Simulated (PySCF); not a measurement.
# RbF (SMILES [F][Rb]): MP2/ma-def2-TZVP (core potential)

What is the vertical singlet–triplet gap of RbF at MP2/ma-def2-TZVP (core potential)? 

The results are computed with PySCF 2.14.0.

## (1) The molecule

The species is RbF (2 atoms), meant as a singlet with charge 0. SMILES: `[F][Rb]`. Geometry: relaxed at PBE0-D4/def2-TZVP.

Bond lengths: F1–Rb2 2.340 Å.

## (2) A single-point energy at MP2/ma-def2-TZVP (core potential)

The input, job.py:

```python
from pyscf import gto, mp

mol = gto.Mole()
mol.atom = '''
F      0.000000     0.000000    -0.070970
Rb     0.000000     0.000000     2.268560
'''
mol.verbose = 4
mol.ecp = {'Rb': 'def2-svp'}
mol.spin = 0
mol.max_memory = 1860
mol.basis = 'ma-def2-tzvp'
mol.build()

mf = mol.RHF()
mf.conv_tol = 1e-10
mf.kernel()
if not mf.converged:
    mf = mf.newton().run(mf.mo_coeff, mf.mo_occ)

pt = mp.MP2(mf, frozen=1).run()
energy = pt.e_tot
print('Final energy', energy)
```

The run is started by

```console
$ OMP_NUM_THREADS=1 python job.py
```

Standard output:

```text
PySCF version 2.14.0

[INPUT] num. atoms = 2
[INPUT] num. electrons = 18
[INPUT] charge = 0
[INPUT] spin (= nelec alpha-beta = 2S) = 0
[INPUT] symmetry False subgroup None
[INPUT] Mole.unit = angstrom
[INPUT] Symbol           X                Y                Z      unit          X                Y                Z       unit  Magmom
[INPUT]  1 F      0.000000000000   0.000000000000  -0.070970000000 AA    0.000000000000   0.000000000000  -0.134113863060 Bohr   0.0
[INPUT]  2 Rb     0.000000000000   0.000000000000   2.268560000000 AA    0.000000000000   0.000000000000   4.286957097143 Bohr   0.0

nuclear repulsion = 18.3213526154911
number of shells = 28
number of NR pGTOs = 97
number of NR cGTOs = 72
basis = ma-def2-tzvp
ecp = {'Rb': 'def2-svp'}

******** <class 'pyscf.scf.hf.RHF'> ********
method = RHF
initial guess = minao
damping factor = 0
level_shift factor = 0
DIIS = <class 'pyscf.scf.diis.CDIIS'>
diis_start_cycle = 1
diis_space = 8
diis_damp = 0
SCF conv_tol = 1e-10
SCF conv_tol_grad = None
SCF max_cycles = 50
direct_scf = True
direct_scf_tol = 1e-13
Set gradient conv threshold to 1e-05
Initial guess from minao.
init E= -120.133969644131
  HOMO = -0.738193618417343  LUMO = -0.142273203482738  gap/eV = 16.21582
cycle= 1 E= -123.218956162998  delta_E= -3.08  |g|= 0.775  |ddm|= 2.32
  HOMO = -0.204017798275391  LUMO = -0.012414747338084  gap/eV = 5.21378
cycle= 2 E= -123.269206731263  delta_E= -0.0503  |g|= 0.613  |ddm|= 0.647
  HOMO = -0.39661094589648  LUMO = -0.0101001002481092  gap/eV = 10.51750
cycle= 3 E= -123.320637065627  delta_E= -0.0514  |g|= 0.0254  |ddm|= 0.227
  HOMO = -0.404370189077918  LUMO = -0.00910575160492367  gap/eV = 10.75569
cycle= 4 E= -123.320788512323  delta_E= -0.000151  |g|= 0.00403  |ddm|= 0.0344
  HOMO = -0.404681921737121  LUMO = -0.00910039442053618  gap/eV = 10.76432
cycle= 5 E= -123.320794881951  delta_E= -6.37e-06  |g|= 0.00102  |ddm|= 0.00661
  HOMO = -0.40476656663643  LUMO = -0.00906262972213721  gap/eV = 10.76765
cycle= 6 E= -123.320795465427  delta_E= -5.83e-07  |g|= 0.00028  |ddm|= 0.00198
  HOMO = -0.404681900395868  LUMO = -0.00905960428575987  gap/eV = 10.76543
cycle= 7 E= -123.320795516245  delta_E= -5.08e-08  |g|= 6.54e-05  |ddm|= 0.000436
  HOMO = -0.404670971967957  LUMO = -0.0090604484054721  gap/eV = 10.76511
cycle= 8 E= -123.320795519136  delta_E= -2.89e-09  |g|= 1.15e-05  |ddm|= 0.000117
  HOMO = -0.404673391770915  LUMO = -0.0090605360907745  gap/eV = 10.76517
cycle= 9 E= -123.320795519194  delta_E= -5.78e-11  |g|= 1.44e-06  |ddm|= 2e-05
  HOMO = -0.404673200648222  LUMO = -0.0090605747974648  gap/eV = 10.76517
Extra cycle  E= -123.320795519196  delta_E= -1.53e-12  |g|= 6.22e-07  |ddm|= 2.49e-06
converged SCF energy = -123.320795519196

******** <class 'pyscf.mp.mp2.RMP2'> ********
nocc = 8, nmo = 71
frozen orbitals 1
E(RMP2) = -123.662804562868  E_corr = -0.34200904367222
E(SCS-RMP2) = -123.651448940227  E_corr = -0.330653421030915
E_corr(same-spin) = -0.0920278054335574
E_corr(oppo-spin) = -0.249981238238663
Final energy -123.66280456286782
```

It took 1.2 s on 1 thread of Arm Neoverse V1, shared host; peak memory 0.15 GiB.

## (3) The triplet, same level

The input, mol.xyz:

```xyz
2

F      0.000000     0.000000    -0.070970
Rb     0.000000     0.000000     2.268560
```

The input, input.py:

```python
from pyscf import gto, scf, mp

system = gto.M(
    atom='mol.xyz',
    max_memory=1860,
    basis='ma-def2-tzvp',
    ecp={'Rb': 'def2-svp'},
    verbose=4,
    spin=2,
)

hf = scf.UHF(system)
hf.conv_tol = 1e-10
hf.kernel()
if not hf.converged:
    hf = hf.newton().run(hf.mo_coeff, hf.mo_occ)

pt = mp.MP2(hf, frozen=1).run()
etot = pt.e_tot
print('E = %.10f Eh' % etot)
```

The run is started by

```console
$ OMP_NUM_THREADS=1 python input.py
```

Standard output:

```text
PySCF version 2.14.0

[INPUT] num. atoms = 2
[INPUT] num. electrons = 18
[INPUT] charge = 0
[INPUT] spin (= nelec alpha-beta = 2S) = 2
[INPUT] symmetry False subgroup None
[INPUT] Mole.unit = angstrom
[INPUT] Symbol           X                Y                Z      unit          X                Y                Z       unit  Magmom
[INPUT]  1 F      0.000000000000   0.000000000000  -0.070970000000 AA    0.000000000000   0.000000000000  -0.134113863060 Bohr   0.0
[INPUT]  2 Rb     0.000000000000   0.000000000000   2.268560000000 AA    0.000000000000   0.000000000000   4.286957097143 Bohr   0.0

nuclear repulsion = 18.3213526154911
number of shells = 28
number of NR pGTOs = 97
number of NR cGTOs = 72
basis = ma-def2-tzvp
ecp = {'Rb': 'def2-svp'}

******** <class 'pyscf.scf.uhf.UHF'> ********
method = UHF
initial guess = minao
damping factor = 0
level_shift factor = 0
DIIS = <class 'pyscf.scf.diis.CDIIS'>
diis_start_cycle = 1
diis_space = 8
diis_damp = 0
SCF conv_tol = 1e-10
SCF conv_tol_grad = None
SCF max_cycles = 50
direct_scf = True
direct_scf_tol = 1e-13
number electrons alpha = 10  beta = 8
Set gradient conv threshold to 1e-05
init E= -120.13396964413
[... the frontier-level lines of each cycle are left out ...]


cycle= 1 E= -123.146261890926  delta_E= -3.01  |g|= 0.302  |ddm|= 1.74
cycle= 2 E= -123.182803460098  delta_E= -0.0365  |g|= 0.0681  |ddm|=  0.3
cycle= 3 E= -123.187232704353  delta_E= -0.00443  |g|= 0.0201  |ddm|= 0.146
cycle= 4 E= -123.187706098244  delta_E= -0.000473  |g|= 0.007  |ddm|= 0.0835
cycle= 5 E= -123.187753351954  delta_E= -4.73e-05  |g|= 0.0024  |ddm|= 0.0341
cycle= 6 E= -123.187763110152  delta_E= -9.76e-06  |g|= 0.000688  |ddm|= 0.0211
cycle= 7 E= -123.187764495153  delta_E= -1.39e-06  |g|= 0.000239  |ddm|= 0.00686
cycle= 8 E= -123.187764807329  delta_E= -3.12e-07  |g|= 8.67e-05  |ddm|= 0.00225
cycle= 9 E= -123.187764885647  delta_E= -7.83e-08  |g|= 4.37e-05  |ddm|= 0.000877
cycle= 10 E= -123.187764909395  delta_E= -2.37e-08  |g|= 1.29e-05  |ddm|= 0.000627
cycle= 11 E= -123.187764911109  delta_E= -1.71e-09  |g|= 2.88e-06  |ddm|= 0.000192
cycle= 12 E= -123.187764911152  delta_E= -4.29e-11  |g|= 8.84e-07  |ddm|= 3.29e-05
Extra cycle  E= -123.187764911153  delta_E= -1.39e-12  |g|= 4.71e-07  |ddm|= 3.44e-06
converged SCF energy = -123.187764911153  <S^2> = 2.0043749  2S+1 = 3.0029152

******** <class 'pyscf.mp.ump2.UMP2'> ********
nocc = (np.int64(9), np.int64(7)), nmo = (71, 71)
frozen orbitals 1
E(UMP2) = -123.458902698983  E_corr = -0.271137787829827
E(SCS-UMP2) = -123.452057059547  E_corr = -0.264292148394572
E_corr(same-spin) = -0.0704690734629475
E_corr(oppo-spin) = -0.20066871436688
E = -123.4589026990 Eh
```

Wall time 1.8 s (1 thread of Arm Neoverse V1, shared host); peak memory 0.16 GiB.

## (4) Summary of results

At MP2/ma-def2-TZVP (core potential), 1 core orbital frozen:

| quantity | value |
| --- | --- |
| singlet: total energy | -123.66280 Eh |
| singlet: dipole moment (Hartree–Fock density) | 9.59 D |
| singlet: HOMO energy (Hartree–Fock orbitals) | -11.01 eV |
| singlet: LUMO energy (Hartree–Fock orbitals) | -0.25 eV |
| singlet: HOMO–LUMO gap (Hartree–Fock orbitals) | 10.77 eV |
| singlet: correlation energy (1 core orbital frozen) | -342.0 mEh |
| triplet: total energy | -123.45890 Eh |
| triplet: dipole moment (Hartree–Fock density) | 2.53 D |
| triplet: HOMO energy (Hartree–Fock orbitals) (highest over α and β) | -3.65 eV |
| triplet: LUMO energy (Hartree–Fock orbitals) (lowest over α and β) | -0.53 eV |
| triplet: correlation energy (1 core orbital frozen) | -271.1 mEh |
| triplet: ⟨S²⟩ of the reference determinant | 2.004 |
| vertical energy of the triplet above the singlet | 5.548 eV |

In words: At this shape the triplet lies 5.55 eV (128 kcal/mol) above the singlet.
